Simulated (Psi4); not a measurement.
# SiCNF2 (SMILES N#C[Si](F)F): UCCSD/def2-SVP (ints tolerance 1e-08, sweep point 4)

What is the vertical electron affinity of SiCNF2 at UCCSD/def2-SVP (ints tolerance 1e-08, sweep point 4)? 

The results are computed with Psi4 1.11.

4 further runs of the same task are left out: 4 set aside as unsound or not needed. Runs told in other sessions of the task aren't counted.

**1. Starting point**

SiCNF2 has 5 atoms, charge 0, and is taken as a doublet. SMILES: `N#C[Si](F)F`. The coordinates come from a PBE0-D4/def2-TZVP relaxation.

Bond lengths: N1–C2 1.152 Å, C2–Si3 1.842 Å, Si3–F4 1.580 Å, Si3–F5 1.580 Å. Angles: N1–C2–Si3 172.4°, C2–Si3–F4 107.6°, C2–Si3–F5 107.6°, F4–Si3–F5 108.8°.

**2. A single-point energy at UCCSD/def2-SVP (ints tolerance 1e-08, sweep point 4)**

Contents of cf2nsi.in:

```
memory 1600 mb

molecule molecule1 {
  0 2
  N      2.69493843    -2.08587970     2.57815335
  C      1.40406651    -1.07034088     1.14800862
  Si    -0.36433920     0.40459036    -1.46170316
  F     -3.12863057    -0.72263127    -1.43146754
  F     -0.51192681     3.33517764    -0.91141491
  units bohr
  symmetry c1
}

set reference uhf
set puream true
set scf_type direct
set num_frozen_docc 9
set ints_tolerance 1e-08
set maxiter 100

energy_value, wavefunction = energy('ccsd/def2-SVP', return_wfn=True)
```

The run is started by

```bash
$ psi4 cf2nsi.in cf2nsi.out -n 1
```

cf2nsi.out:

```text
[...]
  Running in c1 symmetry.
[...]
  Nuclear repulsion =  200.026103029571544
[...]
  Multiplicity = 2
[...]
  Nalpha       = 23
  Nbeta        = 22
[...]
    Number of basis functions: 74
[...]
   @DF-UHF iter   1:  -579.71785436106086   -1.18127e+00   6.87075e-03 DIIS/ADIIS
[...]
   @UHF iter  31:  -579.87171110869190   -1.36424e-12   9.60182e-09 DIIS
[...]
   @S^2 Observed:                7.596651285E-01
[...]
    Orbital Energies [Eh]
    ---------------------
    Alpha Occupied:
       1A    -68.915413     2A    -26.330227     3A    -26.330178
       4A    -15.621485     5A    -11.287690     6A     -6.276434
       7A     -4.390766     8A     -4.384881     9A     -4.383495
      10A     -1.628533    11A     -1.608571    12A     -1.243424
      13A     -0.863759    14A     -0.768717    15A     -0.763503
      16A     -0.739116    17A     -0.707466    18A     -0.691345
      19A     -0.684860    20A     -0.593877    21A     -0.523732
      22A     -0.513184    23A     -0.424629
    Alpha Virtual:
      24A      0.087901    25A      0.095355    26A      0.203176
[...]
  @UHF Final Energy:  -579.87171110869190
   => Energetics <=
    Nuclear Repulsion Energy =            200.0261030295715443
    One-Electron Energy =               -1201.0927178417357482
    Two-Electron Energy =                 421.1949037034722778
    Total Energy =                       -579.8717111086918976
  UHF NO Occupations:
  HONO-2 :   21  A 1.9995774
  HONO-1 :   22  A 1.9961277
  HONO-0 :   23  A 1.0000000
  LUNO+0 :   24  A 0.0038723
  LUNO+1 :   25  A 0.0004226
[...]
 Multipole Moments:
 ------------------------------------------------------------------------------------
     Multipole            Electronic (a.u.)      Nuclear  (a.u.)        Total (a.u.)
 ------------------------------------------------------------------------------------
 L = 1.  Multiply by 2.5417464519 to convert [e a0] to [Debye]
 Dipole X            :         -1.6312098            1.5428249           -0.0883849
 Dipole Y            :          1.2791965           -1.0932037            0.1859928
 Dipole Z            :         -1.7736929            0.7669656           -1.0067272
 Magnitude           :                                                    1.0275724
[...]
      * MP2 total energy                      = -580.584177143906231
[...]
      * CCSD total energy                     = -580.594996199824550
[...]
```

Run time: 43 s. Hardware: 1 thread of Intel Xeon at 2.60GHz (Ice Lake), shared host; peak memory 0.41 GiB.

**3. The singlet anion**

Contents of job.in:

```
memory 1600 MB

molecule {
  -1 1
  N      2.69493843    -2.08587970     2.57815335
  C      1.40406651    -1.07034088     1.14800862
  Si    -0.36433920     0.40459036    -1.46170316
  F     -3.12863057    -0.72263127    -1.43146754
  F     -0.51192681     3.33517764    -0.91141491
  units au
  symmetry c1
}

set puream true
set scf_type direct
set num_frozen_docc 9
set ints_tolerance 1e-08
set maxiter 60

result = energy("ccsd/def2-SVP")
print_variables()
```

The run is started by

```bash
$ psi4 -n 1 job.in job.out
```

job.out:

```text
[...]
  Running in c1 symmetry.
[...]
  Nuclear repulsion =  200.026103029571544
[...]
  Multiplicity = 1
[...]
  Nalpha       = 23
  Nbeta        = 23
[...]
    Number of basis functions: 74
[...]
   @DF-RHF iter   1:  -579.76461512883373   -1.22803e+00   6.71848e-03 ADIIS/DIIS
[...]
   @RHF iter  20:  -579.89789563980162   -1.81899e-12   6.86948e-09 DIIS
[...]
    Orbital Energies [Eh]
    ---------------------
    Doubly Occupied:
       1A    -68.595197     2A    -26.085955     3A    -26.085906
       4A    -15.392233     5A    -11.070922     6A     -5.959228
       7A     -4.070331     8A     -4.068895     9A     -4.066133
      10A     -1.386902    11A     -1.367837    12A     -1.025604
      13A     -0.614192    14A     -0.529668    15A     -0.524977
      16A     -0.496971    17A     -0.470755    18A     -0.457752
      19A     -0.451433    20A     -0.378191    21A     -0.309842
      22A     -0.302420    23A     -0.062800
[...]
  @RHF Final Energy:  -579.89789563980162
   => Energetics <=
    Nuclear Repulsion Energy =            200.0261030295715443
    One-Electron Energy =               -1212.2997027816397804
    Two-Electron Energy =                 432.3757041122665328
    Total Energy =                       -579.8978956398016180
[...]
 Multipole Moments:
 ------------------------------------------------------------------------------------
     Multipole            Electronic (a.u.)      Nuclear  (a.u.)        Total (a.u.)
 ------------------------------------------------------------------------------------
 L = 1.  Multiply by 2.5417464519 to convert [e a0] to [Debye]
 Dipole X            :         -2.4608859            1.5428249           -0.9180610
 Dipole Y            :          1.6361504           -1.0932037            0.5429467
 Dipole Z            :         -0.3844995            0.7669656            0.3824661
 Magnitude           :                                                    1.1330964
[...]
      * MP2 total energy                      = -580.625883241790916
[...]
      * CCSD total energy                     = -580.641504959126905
[...]
```

Wall time 16 s (1 thread of Intel Xeon at 2.60GHz (Ice Lake), shared host); peak memory 0.37 GiB.

**4. Results**

At UCCSD/def2-SVP (ints tolerance 1e-08, sweep point 4), 9 core orbitals frozen:

```
                                                                  quantity          value
                                              doublet SiCNF2: total energy  -580.59500 Eh
doublet SiCNF2: HOMO energy (Hartree–Fock orbitals) (highest over α and β)      -11.55 eV
 doublet SiCNF2: LUMO energy (Hartree–Fock orbitals) (lowest over α and β)        0.13 eV
               doublet SiCNF2: correlation energy (9 core orbitals frozen)     -723.3 mEh
                         doublet SiCNF2: ⟨S²⟩ of the reference determinant          0.760
                                             doublet SiCNF2: T1 diagnostic          0.023
                                               singlet anion: total energy  -580.64150 Eh
                        singlet anion: HOMO energy (Hartree–Fock orbitals)       -1.71 eV
                        singlet anion: LUMO energy (Hartree–Fock orbitals)        8.80 eV
      singlet anion: HOMO–LUMO gap (to an unbound level, set by the basis)       10.51 eV
                singlet anion: correlation energy (9 core orbitals frozen)     -743.6 mEh
                                              singlet anion: T1 diagnostic          0.013
                         vertical electron affinity (to the singlet anion)       1.266 eV
```

At fixed nuclei the extra electron is bound by 1.27 eV (122 kJ/mol). The basis has no diffuse functions, so the error can be as large as this value.
